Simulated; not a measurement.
# TiP: the cost of one run

Method: reference: DFT r2SCAN, plane waves, PAW, scalar-relativistic, collinear spin.

### Step 1. Starting point

The structure is cubic, space group F-43m (No. 216). The conventional cell has a = 5.394 Å, b = 5.394 Å, c = 5.394 Å, α = 90.00°, β = 90.00°, γ = 90.00°. Ti (site symmetry -43m) has 4 P at 2.34 Å as nearest neighbours. P (site symmetry -43m) is surrounded by 4 Ti at 2.34 Å.

Coordinates:

```cif
data_structure
_symmetry_space_group_name_H-M 'F-43m'
_symmetry_Int_Tables_number 216
_cell_length_a 5.3936
_cell_length_b 5.3936
_cell_length_c 5.3936
_cell_angle_alpha 90.000
_cell_angle_beta 90.000
_cell_angle_gamma 90.000
_cell_volume 156.90
loop_
_atom_site_label
_atom_site_type_symbol
_atom_site_symmetry_multiplicity
_atom_site_Wyckoff_symbol
_atom_site_fract_x
_atom_site_fract_y
_atom_site_fract_z
_atom_site_occupancy
Ti1 Ti 4 a 0.00000 0.00000 0.00000 1
P1 P 4 d 0.25000 0.25000 0.75000 1
```

### Step 2. Reference

input.yaml reads:

```yaml
crystal:
  lattice:
    - [0.0, 2.69678195, 2.69678195]
    - [2.69678195, 0.0, 2.69678195]
    - [2.69678195, 2.69678195, 0.0]
  atoms:
    - { symbol: Ti, position: [0.0, 0.0, 0.0] }
    - { symbol: P, position: [0.25, 0.25, 0.25] }
kpoints:
  mp_grid: { grid: [6, 6, 6], shift: [0, 0, 0] }
magnetization:
  spin_polarized: true
scf:
  occupations: { method: fermi_dirac, width: 0.0326 }
hamiltonian:
  pseudopotentials: { kind: paw }
  xc: r2scan
basis:
  ecutwfc: 500
output:
  forces: true
  stress: true
  eigenvalues: true
```

Command:

```sh
$ dft run input.yaml --threads 1 --pin off --max-ram 2560MiB --backend cpu --events-out ev --progress --plain --runs-dir out
```

Q: Estimate wall time and peak memory on 1 thread of Intel Xeon Platinum 8375C at 2.90GHz (Ice Lake), shared host.

About 4.9 s, with a peak of 0.48 GiB.
